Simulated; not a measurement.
Debugging harmonic frequencies at the relaxed geometry of C₂H₃AlF₂O, SMILES F[CH]1O[CH2][Al]1[F] (the DFT code, driven from Python).

`c2h3alf2o.py`
```python
# -*- coding: utf-8 -*-
"""Harmonic frequencies of C2H3AlF2O at its relaxed geometry."""

import itertools

import dft
from ase import Atoms
from ase.data import atomic_numbers, covalent_radii
from ase.thermochemistry import IdealGasThermo
import numpy as np

BASIS_SET = "def2-SVP"
FUNCTIONAL = "cam_b3lyp"

GEOMETRY = """
F     1.01940   -1.01200    1.77490
C     0.90440   -0.19950    0.61620
O     0.60370   -1.00190   -0.51270
C    -0.54710   -0.47920   -0.85740
Al   -0.73740    0.87430    0.54050
F    -1.06250    2.66870    0.54280
H     1.86460    0.39420    0.47360
H    -0.55660   -0.03660   -1.88110
H    -1.40000   -1.25430   -0.71400
"""

molecule = dft.Crystal.molecule()
for line in GEOMETRY.strip().splitlines():
    symbol, *xyz = line.split()
    molecule = molecule.atom(symbol, [float(v) for v in xyz])

calculation = (
    molecule.calculation()
    .basis(gaussian=BASIS_SET)
    .functional(FUNCTIONAL)
    .hubbard("F", "p", u_eff=4.0)
)
symbols = [site.symbol for site in molecule.cartesian_sites]
start = np.array([site.position_ang for site in molecule.cartesian_sites], dtype=float)
def progress(event):
    if event["event"] == "relax_step":
        row = event["data"]
        print(f"step {row['step']:3d}  E = {row['lagrangian_ev']:.6f} eV  largest force component {row['allowed_force_max_ev_ang']:.4f} eV/A")


summary = calculation.relax(force_tolerance=0.003, max_steps=30).session().plan().execute(on_event=progress).report
end = np.array(summary["positions_ang"])

# pairs closer than 1.2 times the sum of covalent radii, before or after
radius = [covalent_radii[atomic_numbers[s]] for s in symbols]
span = lambda where, i, j: np.linalg.norm(where[i] - where[j])
bonded = [(i, j) for i, j in itertools.combinations(range(len(symbols)), 2) if min(span(start, i, j), span(end, i, j)) < 1.2 * (radius[i] + radius[j])]
print("pair        before    after (A)")
for i, j in bonded:
    print(f"{symbols[i]}{i}-{symbols[j]}{j}".ljust(10), f"{span(start, i, j):8.4f} {span(end, i, j):8.4f}")

# same settings at the minimum
minimum = dft.Crystal.molecule()
for symbol, place in zip(symbols, end):
    minimum = minimum.atom(symbol, place.tolist())
vibrating = (
    minimum.calculation()
    .basis(gaussian=BASIS_SET)
    .functional(FUNCTIONAL)
    .hubbard("F", "p", u_eff=4.0)
    .phonons(temperatures=(200, 600, 100))
)
vib = vibrating.run(threads=1, pin="off").report["vibrations"]
sums = vib["harmonic_sums"]
modes = [m["omega_inv_cm"] for m in sums["modes_at_gamma"] if m["rigid_motion"] == "no"]
print("frequencies (1/cm):", " ".join(f"{w:.0f}" for w in modes))
print("imaginary modes:", sum(w < 0 for w in modes), " zero-point energy:", round(sums["zero_point_energy_ev"], 4), "eV")
# rigid rotor and ideal gas, symmetry number taken as one
gas = IdealGasThermo(vib_energies=[w / 8065.544 for w in modes if w > 0], geometry="linear" if len(modes) == 3 * len(symbols) - 5 else "nonlinear",
                     atoms=Atoms(symbols, positions=end), symmetrynumber=1, spin=0.0)
print(f"H(298 K) - E = {gas.get_enthalpy(298.15, verbose=False):.4f} eV")
print(f"S(298 K, 1 bar) = {96485.33 * gas.get_entropy(298.15, 1e5, verbose=False):.1f} J/(mol K) with symmetry number 1")

# all hydrogen replaced by deuterium
heavier = vibrating.phonons(masses={"H": 2.014102}).run(threads=1, pin="off").report["vibrations"]["harmonic_sums"]
print("deuterated (1/cm):", " ".join(f"{m['omega_inv_cm']:.0f}" for m in heavier["modes_at_gamma"] if m["rigid_motion"] == "no"))
print("zero-point energy falls by", round(sums["zero_point_energy_ev"] - heavier["zero_point_energy_ev"], 4), "eV")
```

`python c2h3alf2o.py` gives:
```text
Traceback (most recent call last):
  File "c2h3alf2o.py", line 46, in <module>
    summary = calculation.relax(force_tolerance=0.003, max_steps=30).session().plan().execute(on_event=progress).report
              ~~~~~~~~~~~~~~~~~~~~~~~~~~~~~~~~~~~~~~~~~~~~~~~~~~~~~~~~~~~~~~^^
  ...
dft.RefusalError: invalid value for `basis.gaussian`: such a run doesn't read hamiltonian.hubbard; remove what it names
```
(Library frames cut from the traceback.)

Find the fault and give the corrected script.

The fault: a Hubbard U isn't read in a Gaussian basis. The cap on steps that the faulty run carried goes too. The change:

```diff
--- before
+++ after
@@ -35,3 +35,2 @@
     .functional(FUNCTIONAL)
-    .hubbard("F", "p", u_eff=4.0)
 )
@@ -45,3 +44,3 @@
 
-summary = calculation.relax(force_tolerance=0.003, max_steps=30).session().plan().execute(on_event=progress).report
+summary = calculation.relax(force_tolerance=0.003).session().plan().execute(on_event=progress).report
 end = np.array(summary["positions_ang"])
@@ -64,3 +63,2 @@
     .functional(FUNCTIONAL)
-    .hubbard("F", "p", u_eff=4.0)
     .phonons(temperatures=(200, 600, 100))
```

With that change:

```console
$ python c2h3alf2o.py
step   1  E = -16186.737059 eV  largest force component 7.2372 eV/A
step   2  E = -16188.210345 eV  largest force component 2.5106 eV/A
step   3  E = -16187.834681 eV  largest force component 4.8438 eV/A
step   4  E = -16188.522785 eV  largest force component 0.3221 eV/A
step   5  E = -16188.559538 eV  largest force component 0.1856 eV/A
step   6  E = -16188.582167 eV  largest force component 0.1858 eV/A
step   7  E = -16188.586228 eV  largest force component 0.0993 eV/A
step   8  E = -16188.587339 eV  largest force component 0.0252 eV/A
step   9  E = -16188.587514 eV  largest force component 0.0236 eV/A
step  10  E = -16188.587559 eV  largest force component 0.0465 eV/A
step  11  E = -16188.587747 eV  largest force component 0.0210 eV/A
step  12  E = -16188.587770 eV  largest force component 0.0080 eV/A
step  13  E = -16188.587775 eV  largest force component 0.0050 eV/A
step  14  E = -16188.587776 eV  largest force component 0.0009 eV/A
pair        before    after (A)
F0-C1        1.4198   1.3864
C1-O2        1.4173   1.3973
C1-Al4       1.9632   1.9778
C1-H6        1.1379   1.0997
O2-C3        1.3101   1.4488
C3-Al4       1.9551   1.9611
C3-H7        1.1153   1.0995
C3-H8        1.1614   1.1022
Al4-F5       1.8236   1.6529
frequencies (1/cm): 71 150 185 271 377 530 641 657 755 896 963 1041 1060 1184 1223 1248 1381 1466 3075 3125 3144
imaginary modes: 0  zero-point energy: 1.4533 eV
H(298 K) - E = 1.6539 eV
S(298 K, 1 bar) = 339.6 J/(mol K) with symmetry number 1
deuterated (1/cm): 70 138 181 259 373 500 528 591 655 842 888 920 944 984 1035 1085 1094 1131 2236 2302 2332
zero-point energy falls by 0.27 eV
```

What to keep in mind:
- Total energies depend on the basis set; only differences at equal settings carry meaning.
- The frequencies are harmonic and unscaled, in a modest basis.
- The entropy takes a symmetry number of 1; a symmetric molecule's is lower by R ln(sigma).
- Timing: 8.1 min on 1 thread of Arm Neoverse V1, with other jobs on the host, peak memory 0.36 GiB.
